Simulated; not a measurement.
# Li2Re: what a guessed cell relaxes into

The task: take a trial cell of Li2Re to zero force and stress.

Method: DFT PBE, scalar-relativistic, plane waves, PAW.

## 1. The system as given

Symmetry: P-3m1, No. 164, trigonal system. Conventional cell: a = 3.597 Å, b = 3.597 Å, c = 16.000 Å, α = 90.00°, β = 90.00°, γ = 120.00°. Li (site symmetry 3m) has 3 Re at 2.22 Å as nearest neighbours. Re (site symmetry -3m) has 6 Li at 2.22 Å as nearest neighbours.

Coordinates:

```
Li Re
1.0
     3.59655    0.00000    0.00000
    -1.79828    3.11471    0.00000
     0.00000    0.00000   16.00000
Li Re
2 1
Direct
  0.33333 0.66667 0.54979
  0.66667 0.33333 0.45021
  0.00000 0.00000 0.50000
```

The cell is invented: random sheet by layer group and Wyckoff sites. Its size is a rough estimate.

Only a and b are periodic; c spans vacuum, so the box's volume, pressure and space group aren't properties of the sheet.

## 2. Probe: one point on a coarse mesh

input.yaml

```yaml
crystal:
  lattice:
    - [3.596553, 0.0, 0.0]
    - [-1.798276, 3.114706, 0.0]
    - [0.0, 0.0, 16.0]
  atoms:
    - { symbol: Li, position: [0.33333333, 0.66666667, 0.54978516] }
    - { symbol: Li, position: [0.66666667, 0.33333333, 0.45021484] }
    - { symbol: Re, position: [0.0, 0.0, 0.5] }
  periodic: [true, true, false]
basis:
  ecutwfc: 420
kpoints:
  mp_grid: { grid: [6, 6, 1] }
hamiltonian:
  xc: pbe
scf:
  occupations: { method: gaussian, width: 0.1 }
  lower_state_search: "off"
output:
  forces: true
  stress: true
  eigenvalues: true
```

Launch:

```
$ dft run input.yaml --threads 1 --pin off --max-ram 2048MiB --backend cpu --events-out ev --progress --plain --runs-dir out
```

The log of the run, shortened:

```text
Warning: crystal.periodic: the lattice vector that does not repeat stood 0.000° off the slab's normal, 16.000 Å along it as the deck builds it. The run solves the slab on a vector along the normal, 26.986 Å long, with every atom where it was (on the deck's vector they left 14.41 Å outside [...]
Warning: RAYON_NUM_THREADS=1 ignored (pool sized by the plan → 1); use --threads N
[...]
Pseudopotentials: kind: paw
Pseudopotential: Li, paw, valence charge 3, recommended cutoff 420 eV (normal), Li.paw
Pseudopotential: Re, paw, valence charge 15, recommended cutoff 420 eV (normal), Re.paw
Functional definition: PBE
[...]
Crystal: 3 atoms, lattice volume = 302.306 Å³
Basis set: ecut = 420 eV, 5803 PW (Γ), exchange–correlation on 50×50×384 points (8 copies of the dense FFT grid, shifted against one another)
[...]
SCF iter   7: F=-11269.930499 eV  HF=-11269.930499 eV  |F-HF|=7.12e-8  |Δ(HF+E_count)|=   2.27e-6  Δρ=4.45e-6  dr2=6.92e-8  ethr=4.76e-10  ⟨swp⟩=14.1  Hψ=789  notcnv=0
[...]
SCF converged after 7 iterations
Free energy (F): -11269.930499 eV
[...]
E sigma→0 (E₀):  -11269.919022 eV
Entropy (-TS):   -0.022954 eV (-7.651 meV/atom)
Fermi energy:    -4.633046 eV
[...]
--- Forces (eV/Å), atoms counted from 1 ---
  atom   1  Li     0.00000000     0.00000000     2.72690183
  atom   2  Li     0.00000000    -0.00000000    -2.72690183
  atom   3  Re     0.00000000     0.00000000     0.00000000
[...]
--- 2D stress c σ (N/m, compression-positive) ---
        8.135226      -0.000000       0.000000
       -0.000000       8.135226       0.000000
        0.000000       0.000000       0.000000
  P = ½ c Tr σ = 8.1352 N/m
--- Band table (eV; the first three rows and the last of 7) ---
  k-point 0: bands = ["-83.1762", "-49.2352", "-49.1951", "-45.1806", "-45.1806", "-45.0989", "-8.7280", "-6.0651", "-6.0651", "-5.4625", "-4.1504", "-3.9502", "-3.9502", "-0.6158", "-0.1030"]
[...]
```

Wall time 2.9 s (1 thread of Arm Neoverse V1, shared host); peak memory 0.42 GiB.

Read-out: largest force 2.73 eV/Å, gap on this mesh none (metal). A guess like this is first relaxed loosely on the coarse mesh.

## 3. A loose first relaxation

input.yaml, as its differences from that of step 2:

```diff
@@ -23 +23,6 @@
   eigenvalues: true
+relax:
+  adjacent_minimum: "off"
+  f_tol: 0.04
+  max_steps: 70
+  cell: { stress_2d_tol: 0.16 }
```

Launch:

```
$ dft run input.yaml --threads 1 --pin off --max-ram 2048MiB --backend cpu --events-out ev --progress --plain --runs-dir out
```

The log of the run:

```text
Warning: crystal.periodic: the lattice vector that does not repeat stood 0.000° off the slab's normal, 16.000 Å along it as the deck builds it. The run solves the slab on a vector along the normal, 26.986 Å long, with every atom where it was (on the deck's vector they left 14.41 Å outside them, and the widest stretch free of ions among them is 0.80 Å). A fractional position that the run reports is one of the run's cell, which starts as this one, and not of the deck's: it goes into a deck with that cell's vectors. The slab on that cell runs as it stands in a deck that lists each atom with its symbol and moment, types crystal.periodic and leaves out crystal.checkpoint, crystal.saddle_side, crystal.structure_sha256, crystal.space_group, crystal.setting, crystal.reduce_to_primitive, crystal.supercell, crystal.defects and each atom's wyckoff. Where those keys changed the vectors of the plane, lay the indices of each lattice_plane and lattice_line anew on these rows. Along the normal they count this vector already. An outside_sphere can name other atoms there (type this run's as sites). In the order of the run's atom list the slab is: crystal.lattice: [[3.596553, 0.0, 0.0], [-1.798276, 3.114706, 0.0], [0.0, -0.0, 26.98625024]]; position: [0.33333333, 0.66666667, 0.3259646109321782]; position: [0.66666667, 0.33333333, 0.2669299134165296]; position: [0.0, 0.0, 0.2964472621743539];
Warning: RAYON_NUM_THREADS=1 ignored (pool sized by the plan → 1); use --threads N
crystal.periodic: the lattice vector that does not repeat stood 0.000° off the slab's normal, 16.000 Å along it as the deck builds it. The run solves the slab on a vector along the normal, 26.986 Å long, with every atom where it was (on the deck's vector they left 14.41 Å outside them, and the widest stretch free of ions among them is 0.80 Å). A fractional position that the run reports is one of the run's cell, which starts as this one, and not of the deck's: it goes into a deck with that cell's vectors. The slab on that cell runs as it stands in a deck that lists each atom with its symbol and moment, types crystal.periodic and leaves out crystal.checkpoint, crystal.saddle_side, crystal.structure_sha256, crystal.space_group, crystal.setting, crystal.reduce_to_primitive, crystal.supercell, crystal.defects and each atom's wyckoff. Where those keys changed the vectors of the plane, lay the indices of each lattice_plane and lattice_line anew on these rows. Along the normal they count this vector already. An outside_sphere can name other atoms there (type this run's as sites). In the order of the run's atom list the slab is: crystal.lattice: [[3.596553, 0.0, 0.0], [-1.798276, 3.114706, 0.0], [0.0, -0.0, 26.98625024]]; position: [0.33333333, 0.66666667, 0.3259646109321782]; position: [0.66666667, 0.33333333, 0.2669299134165296]; position: [0.0, 0.0, 0.2964472621743539];
Engine: dft, aarch64-unknown-linux-gnu
[... 4 set-up lines as earlier in the session ...]
  parameter kappa = 0.804
  parameter beta = 0.06672455060314922
  exchange = pbe_x(kappa = kappa, mu = beta*pi^2/3)
  correlation = pbe_c(beta = beta)
Crystal: 3 atoms, lattice volume = 302.306 Å³
Basis set: ecut = 420 eV, 5803 PW (Γ), exchange–correlation on 50×50×384 points (8 copies of the dense FFT grid, shifted against one another)
Bands: 15, of which v1, the nominal top of the filled ones, is band 11 counted from 1 (10 counted from 0)
Symmetry: 12 space group operations
Space group: P-3m1 (ITA 164), of the structure as read, at distance tolerance 6.7e-5 Å
k-points: 7 of 36
Non-local potential: Li, projectors of the file, l = 0: 3, l = 1: 2, l = 2: 1
Non-local potential: Re, projectors of the file, l = 0: 3, l = 1: 2, l = 2: 2, l = 3: 1
PAW form: soft (Blöchl's): semilocal exchange-correlation on the pseudo side does not see the compensation charge
PAW one-centre angular grid: Li, 110 points (default); XC on 64 Gauss nodes
PAW one-centre angular grid: Re, 590 points (default); XC on 64 Gauss nodes
Initial density: superposition of atomic densities (neutral atoms: chi_scale 0, normalization atom), corrected by the library's trained network
Initial wavefunctions: pseudopotential atomic-orbital guess
Functional: x = pbe(κ = 0.804, μ = 0.2195149727645171), c = pbe(β = 0.06672455060314922)
SCF iter   1: F=—  HF=-11269.950978 eV  |F-HF|=—  |Δ(HF+E_count)|=         —  Δρ=8.29e-3  dr2=1.53e-1  ethr=1.77e-3  ⟨swp⟩=10.9  Hψ=834  notcnv=0
preconditioner: auto → LDOS  [metal: Δε(μ)=0.092 eV  Ē_g=4.037 eV  σ=0.100 eV  W_gap=0.45  n_scr=14 (ndim 8)  ℏωp=6.4 eV  f_vac=0.783  D(μ)=3.67/eV (n_scr^D=12)  β→1.0]
SCF iter   2: F=—  HF=-11269.963091 eV  |F-HF|=—  |Δ(HF+E_count)|=   1.21e-2  Δρ=8.25e-3  dr2=2.20e-1  ethr=7.30e-4  ⟨swp⟩=3.3  Hψ=270  notcnv=0  defer=2
SCF iter   3: F=—  HF=-11269.929582 eV  |F-HF|=—  |Δ(HF+E_count)|=   3.35e-2  Δρ=1.15e-3  dr2=4.13e-3  ethr=7.30e-4  ⟨swp⟩=2.6  Hψ=166  notcnv=0  defer=2
SCF iter   4: F=—  HF=-11269.930256 eV  |F-HF|=—  |Δ(HF+E_count)|=   6.74e-4  Δρ=2.88e-4  dr2=2.62e-4  ethr=1.97e-5  ⟨swp⟩=3.1  Hψ=214  notcnv=0  defer=1
SCF iter   5: F=—  HF=-11269.930376 eV  |F-HF|=—  |Δ(HF+E_count)|=   1.19e-4  Δρ=9.01e-5  dr2=3.72e-5  ethr=1.25e-6  ⟨swp⟩=3.1  Hψ=178  notcnv=0  defer=1
SCF iter   6: F=—  HF=-11269.930496 eV  |F-HF|=—  |Δ(HF+E_count)|=   1.20e-4  Δρ=2.25e-5  dr2=1.15e-6  ethr=1.77e-7  ⟨swp⟩=3.0  Hψ=170  notcnv=0  defer=1
iter 7 did not close the SCF: its close was put off until two iterations running show no level that it waits for move by more than its bar (scf_convergence_deferred on its scf_iter line)
SCF iter   7: F=-11269.930499 eV  HF=-11269.930499 eV  |F-HF|=6.99e-8  |Δ(HF+E_count)|=   2.25e-6  Δρ=4.45e-6  dr2=7.03e-8  ethr=4.76e-10  ⟨swp⟩=14.1  Hψ=787  notcnv=0
iter 8 did not close the SCF: its close was put off until two iterations running show no level that it waits for move by more than its bar (scf_convergence_deferred on its scf_iter line)
SCF iter   8: F=-11269.930499 eV  HF=-11269.930499 eV  |F-HF|=1.55e-8  |Δ(HF+E_count)|=   8.44e-8  Δρ=1.06e-6  dr2=3.18e-9  ethr=3.35e-10  ⟨swp⟩=4.4  Hψ=469  notcnv=0
SCF iter   9: F=-11269.930499 eV  HF=-11269.930499 eV  |F-HF|=1.30e-9  |Δ(HF+E_count)|=   1.57e-8  Δρ=3.33e-7  dr2=3.12e-10  ethr=1.52e-11  ⟨swp⟩=3.0  Hψ=382  notcnv=0
SCF 1 converged in 9 iterations: F = -11269.930499 eV  dr2 = 3.12e-10
relax step   1: F+E_penalty+E_count = -11269.93049874 eV  Δ(F+E_penalty+E_count) = +0.000e0 eV  max|allowed force component| = 2.727e0 eV/Å  Δτ_max = 0.0000 Å  P = +8.135 N/m  Ω = 302.306 Å³  fix = [c, alpha, beta]  reactions: c +0.000 N/m  (9 SCF iters, dr2 threshold 1.00e-7 eV, accepted)
Crystal: 3 atoms, lattice volume = 305.624 Å³
Basis set: ecut = 420 eV, 5863 PW (Γ), exchange–correlation on 50×50×384 points (8 copies of the dense FFT grid, shifted against one another)
Initial density: handed on by an earlier stage of this run
Initial wavefunctions: those handed on with the density
iter 1 solved again at ethr=2.48e-3 eV; its pass at ethr=3.10e-3 eV (dr2=5.21e-1 eV) is discarded
SCF iter   1: F=—  HF=-11271.070267 eV  |F-HF|=—  |Δ(HF+E_count)|=         —  Δρ=1.14e-2  dr2=5.27e-1  ethr=2.48e-3  ⟨swp⟩=1.1  Hψ=757  notcnv=0
preconditioner: auto → LDOS  [metal: Δε(μ)=0.016 eV  Ē_g=3.634 eV  σ=0.100 eV  W_gap=0.09  n_scr=14 (ndim 8)  ℏωp=6.4 eV  f_vac=0.773  D(μ)=8.03/eV (n_scr^D=60)  β→1.0]
SCF iter   2: F=—  HF=-11271.087227 eV  |F-HF|=—  |Δ(HF+E_count)|=   1.70e-2  Δρ=1.42e-2  dr2=5.60e-1  ethr=2.48e-3  ⟨swp⟩=3.9  Hψ=260  notcnv=0
SCF iter   3: F=—  HF=-11270.963624 eV  |F-HF|=—  |Δ(HF+E_count)|=   1.24e-1  Δρ=3.08e-3  dr2=1.69e-2  ethr=2.48e-3  ⟨swp⟩=2.6  Hψ=193  notcnv=0
SCF iter   4: F=—  HF=-11270.964231 eV  |F-HF|=—  |Δ(HF+E_count)|=   6.07e-4  Δρ=1.18e-3  dr2=5.21e-3  ethr=8.07e-5  ⟨swp⟩=2.9  Hψ=190  notcnv=0
SCF iter   5: F=—  HF=-11270.964174 eV  |F-HF|=—  |Δ(HF+E_count)|=   5.69e-5  Δρ=6.72e-4  dr2=1.72e-3  ethr=2.48e-5  ⟨swp⟩=1.9  Hψ=129  notcnv=0
SCF iter   6: F=—  HF=-11270.964521 eV  |F-HF|=—  |Δ(HF+E_count)|=   3.47e-4  Δρ=2.01e-4  dr2=1.77e-4  ethr=8.17e-6  ⟨swp⟩=2.7  Hψ=156  notcnv=0
SCF iter   7: F=—  HF=-11270.964589 eV  |F-HF|=—  |Δ(HF+E_count)|=   6.74e-5  Δρ=1.09e-4  dr2=1.56e-5  ethr=8.44e-7  ⟨swp⟩=2.9  Hψ=180  notcnv=0
SCF iter   8: F=—  HF=-11270.964590 eV  |F-HF|=—  |Δ(HF+E_count)|=   1.17e-6  Δρ=2.12e-5  dr2=1.22e-6  ethr=7.43e-8  ⟨swp⟩=2.0  Hψ=147  notcnv=0
SCF iter   9: F=-11270.964590 eV  HF=-11270.964590 eV  |F-HF|=5.59e-8  |Δ(HF+E_count)|=   5.96e-8  Δρ=2.14e-6  dr2=2.68e-8  ethr=1.43e-9  ⟨swp⟩=11.0  Hψ=639  notcnv=0
SCF 2 converged in 9 iterations: F = -11270.964590 eV  dr2 = 2.68e-8
relax step   2: F+E_penalty+E_count = -11270.96458981 eV  Δ(F+E_penalty+E_count) = -1.034e0 eV  max|allowed force component| = 2.231e0 eV/Å  Δτ_max = 0.1997 Å  P = +2.304 N/m  Ω = 305.624 Å³  energy of the carried Pulay correction = -1.419e-4 eV  fix = [c, alpha, beta]  reactions: c +0.000 N/m  (9 SCF iters, dr2 threshold 3.00e-7 eV, accepted)
Crystal: 3 atoms, lattice volume = 304.012 Å³
Basis set: ecut = 420 eV, 5827 PW (Γ), exchange–correlation on 50×50×384 points (8 copies of the dense FFT grid, shifted against one another)
iter 1 solved again at ethr=2.23e-3 eV; its pass at ethr=3.10e-3 eV (dr2=4.68e-1 eV) is discarded
SCF iter   1: F=—  HF=-11271.836980 eV  |F-HF|=—  |Δ(HF+E_count)|=         —  Δρ=1.07e-2  dr2=4.87e-1  ethr=2.23e-3  ⟨swp⟩=1.6  Hψ=699  notcnv=0
preconditioner: auto → LDOS  [metal: Δε(μ)=0.093 eV  Ē_g=3.522 eV  σ=0.100 eV  W_gap=0.49  n_scr=14 (ndim 8)  ℏωp=6.4 eV  f_vac=0.760  D(μ)=6.38/eV (n_scr^D=16)  β→1.0]
SCF iter   2: F=—  HF=-11271.778772 eV  |F-HF|=—  |Δ(HF+E_count)|=   5.82e-2  Δρ=9.03e-3  dr2=2.02e-1  ethr=2.23e-3  ⟨swp⟩=3.4  Hψ=201  notcnv=0
SCF iter   3: F=—  HF=-11271.756864 eV  |F-HF|=—  |Δ(HF+E_count)|=   2.19e-2  Δρ=2.90e-3  dr2=3.50e-2  ethr=9.63e-4  ⟨swp⟩=3.1  Hψ=229  notcnv=0
SCF iter   4: F=—  HF=-11271.754948 eV  |F-HF|=—  |Δ(HF+E_count)|=   1.92e-3  Δρ=1.26e-3  dr2=6.18e-3  ethr=1.67e-4  ⟨swp⟩=2.0  Hψ=156  notcnv=0
SCF iter   5: F=—  HF=-11271.755464 eV  |F-HF|=—  |Δ(HF+E_count)|=   5.16e-4  Δρ=7.47e-4  dr2=2.02e-3  ethr=2.94e-5  ⟨swp⟩=2.1  Hψ=146  notcnv=0
SCF iter   6: F=—  HF=-11271.755499 eV  |F-HF|=—  |Δ(HF+E_count)|=   3.52e-5  Δρ=1.21e-4  dr2=3.09e-5  ethr=9.64e-6  ⟨swp⟩=2.6  Hψ=160  notcnv=0
SCF iter   7: F=—  HF=-11271.755636 eV  |F-HF|=—  |Δ(HF+E_count)|=   1.37e-4  Δρ=6.39e-5  dr2=1.76e-5  ethr=1.47e-7  ⟨swp⟩=3.6  Hψ=217  notcnv=0
SCF iter   8: F=-11271.755635 eV  HF=-11271.755635 eV  |F-HF|=6.42e-8  |Δ(HF+E_count)|=   6.11e-7  Δρ=9.31e-6  dr2=2.15e-7  ethr=1.43e-9  ⟨swp⟩=9.1  Hψ=703  notcnv=0
SCF 3 converged in 8 iterations: F = -11271.755635 eV  dr2 = 2.15e-7
relax step   3: F+E_penalty+E_count = -11271.75563519 eV  Δ(F+E_penalty+E_count) = -7.910e-1 eV  max|allowed force component| = 1.807e0 eV/Å  Δτ_max = 0.1950 Å  P = -2.397 N/m  Ω = 304.012 Å³  energy of the carried Pulay correction = -7.318e-5 eV  fix = [c, alpha, beta]  reactions: c -0.000 N/m  (8 SCF iters, dr2 threshold 3.00e-7 eV, accepted)
Crystal: 3 atoms, lattice volume = 297.627 Å³
Basis set: ecut = 420 eV, 5737 PW (Γ), exchange–correlation on 50×50×384 points (8 copies of the dense FFT grid, shifted against one another)
iter 1 solved again at ethr=1.54e-3 eV; its pass at ethr=3.10e-3 eV (dr2=3.23e-1 eV) is discarded
SCF iter   1: F=—  HF=-11272.502471 eV  |F-HF|=—  |Δ(HF+E_count)|=         —  Δρ=7.94e-3  dr2=3.59e-1  ethr=1.54e-3  ⟨swp⟩=1.6  Hψ=765  notcnv=0
preconditioner: auto → LDOS  [insulator: Δε(μ)=0.214 eV  Ē_g=3.416 eV  σ=0.100 eV  W_gap=0.85  n_scr=14 (ndim 8)  ℏωp=6.5 eV  f_vac=0.746  D(μ)=2.02/eV (n_scr^D=8)  ε∞_Penn≈4.6  β→1.0]
SCF iter   2: F=—  HF=-11272.491251 eV  |F-HF|=—  |Δ(HF+E_count)|=   1.12e-2  Δρ=5.18e-3  dr2=3.26e-1  ethr=1.54e-3  ⟨swp⟩=3.0  Hψ=230  notcnv=0
SCF iter   3: F=—  HF=-11272.446859 eV  |F-HF|=—  |Δ(HF+E_count)|=   4.44e-2  Δρ=1.82e-3  dr2=1.48e-2  ethr=1.54e-3  ⟨swp⟩=2.6  Hψ=188  notcnv=0
SCF iter   4: F=—  HF=-11272.445185 eV  |F-HF|=—  |Δ(HF+E_count)|=   1.67e-3  Δρ=3.62e-4  dr2=3.31e-4  ethr=7.06e-5  ⟨swp⟩=2.3  Hψ=187  notcnv=0
SCF iter   5: F=—  HF=-11272.445353 eV  |F-HF|=—  |Δ(HF+E_count)|=   1.67e-4  Δρ=1.18e-4  dr2=5.82e-5  ethr=1.57e-6  ⟨swp⟩=3.4  Hψ=218  notcnv=0
SCF iter   6: F=—  HF=-11272.445472 eV  |F-HF|=—  |Δ(HF+E_count)|=   1.19e-4  Δρ=5.35e-5  dr2=1.68e-5  ethr=2.77e-7  ⟨swp⟩=2.3  Hψ=156  notcnv=0
SCF iter   7: F=—  HF=-11272.445470 eV  |F-HF|=—  |Δ(HF+E_count)|=   1.40e-6  Δρ=1.41e-5  dr2=1.17e-6  ethr=8.00e-8  ⟨swp⟩=2.1  Hψ=131  notcnv=0
SCF iter   8: F=-11272.445470 eV  HF=-11272.445470 eV  |F-HF|=1.66e-8  |Δ(HF+E_count)|=   2.49e-8  Δρ=2.23e-6  dr2=2.97e-8  ethr=1.43e-9  ⟨swp⟩=9.7  Hψ=603  notcnv=0
SCF 4 converged in 8 iterations: F = -11272.445470 eV  dr2 = 2.97e-8
relax step   4: F+E_penalty+E_count = -11272.44547008 eV  Δ(F+E_penalty+E_count) = -6.898e-1 eV  max|allowed force component| = 1.336e0 eV/Å  Δτ_max = 0.1967 Å  P = -6.427 N/m  Ω = 297.627 Å³  energy of the carried Pulay correction = +2.027e-4 eV  fix = [c, alpha, beta]  reactions: c -0.000 N/m  (8 SCF iters, dr2 threshold 3.00e-7 eV, accepted)
Step failed. What follows is not a result of the run: it is the report of the last solve that finished, which converged after 8 SCF iterations.
Free energy (F): -11272.445470 eV
Harris-Foulkes:  -11272.445470 eV  (|F-HF|=1.66e-8)
Internal energy: -11272.430058 eV  (E = F + TS)
E sigma→0 (E₀):  -11272.437764 eV
Entropy (-TS):   -0.015412 eV (-5.137 meV/atom)
Fermi energy:    -3.597148 eV
--- Per-component energies (eV) ---
  E_band       = -668.657323
  E_kinetic    = 576.972667
  E_local      = -22393.898576  (includes V_loc(G=0)·N_el)
  E_nonlocal   = -10.838993
  E_hartree    = 10826.124969
  E_xc         = -418.801454
  E_vxc        = -323.109870  (∫ρ·V_xc dr)
  E_paw        = -8702.475769  (= ΣΔE_a)
  E_vpaw       = -170.045393  (= ΣTr[D̂ρ^β])
  E_aug_tail   = -0.000025  (compensation charges beyond the density's cutoff)
  E_ewald      = 8850.487122
  E_smearing   = -0.015412  (= −TS)
  E_closure    = 0.000000  (closes the sum)
  Σ components = -11272.445470   (vs F -11272.445470, Δ=0.00e0)
--- Forces (eV/Å), atoms counted from 1 ---
  atom   1  Li    -0.00000000    -0.00000000     1.33550527
  atom   2  Li     0.00000000     0.00000000    -1.33550527
  atom   3  Re     0.00000000     0.00000000     0.00000000
  max |Σ_I F_I| component: 9.25e-18 eV/Å
--- 2D stress c σ (N/m, compression-positive) ---
       -6.446223      -0.000000      -0.000000
       -0.000000      -6.446223      -0.000000
       -0.000000      -0.000000      -0.000000
  P = ½ c Tr σ = -6.4462 N/m
--- Band table (eV; the first three rows and the last of 7) ---
  k-point 0: bands = ["-82.5427", "-48.7604", "-48.7571", "-44.4815", "-44.4815", "-44.2632", "-8.1815", "-4.5451", "-4.1629", "-4.1629", "-3.6765", "-2.9009", "-2.9009", "-1.1365", "-0.3181"]
  k-point 1: bands = ["-82.5423", "-48.7591", "-48.7579", "-44.4929", "-44.4850", "-44.2637", "-7.6773", "-4.4372", "-4.3169", "-3.8866", "-3.8220", "-3.0053", "-2.6388", "-0.8195", "0.1379"]
  k-point 2: bands = ["-82.5415", "-48.7601", "-48.7556", "-44.5156", "-44.4921", "-44.2647", "-6.5453", "-4.5453", "-4.3842", "-3.7750", "-3.4556", "-2.6845", "-1.7460", "0.1259", "1.0281"]
  k-point 6: bands = ["-82.5409", "-48.7573", "-48.7573", "-44.5151", "-44.5151", "-44.2655", "-4.5663", "-4.5663", "-4.2380", "-4.1837", "-4.1837", "-2.0199", "-0.2481", "0.1983", "0.1983"]
  the weakly bound empty levels are not read free of the cell's end (walk_step)
End of that report.
Error: this geometry's ions and any external_charges that add to its thickness leave 10.33 Å inside the cut of a slab, less than keeps its energies, forces and levels apart from the length of the vector that does not repeat. The run stands on 27.0 Å: of a walk, start a new run from the last geometry that it wrote, on the cell written with it and without its state (checkpoint.read): that run sets the vector longer where half of it is under 11.4 Å longer than that thickness; else type it 30.2 Å high, and each fraction along it times the written length over the new; of a band, list its images (neb.initial_path)
```

It took 14 s on 1 thread of Arm Neoverse V1, shared host; peak memory 0.43 GiB.

The run ended with an error.

(Continued in part 2 of 3.)
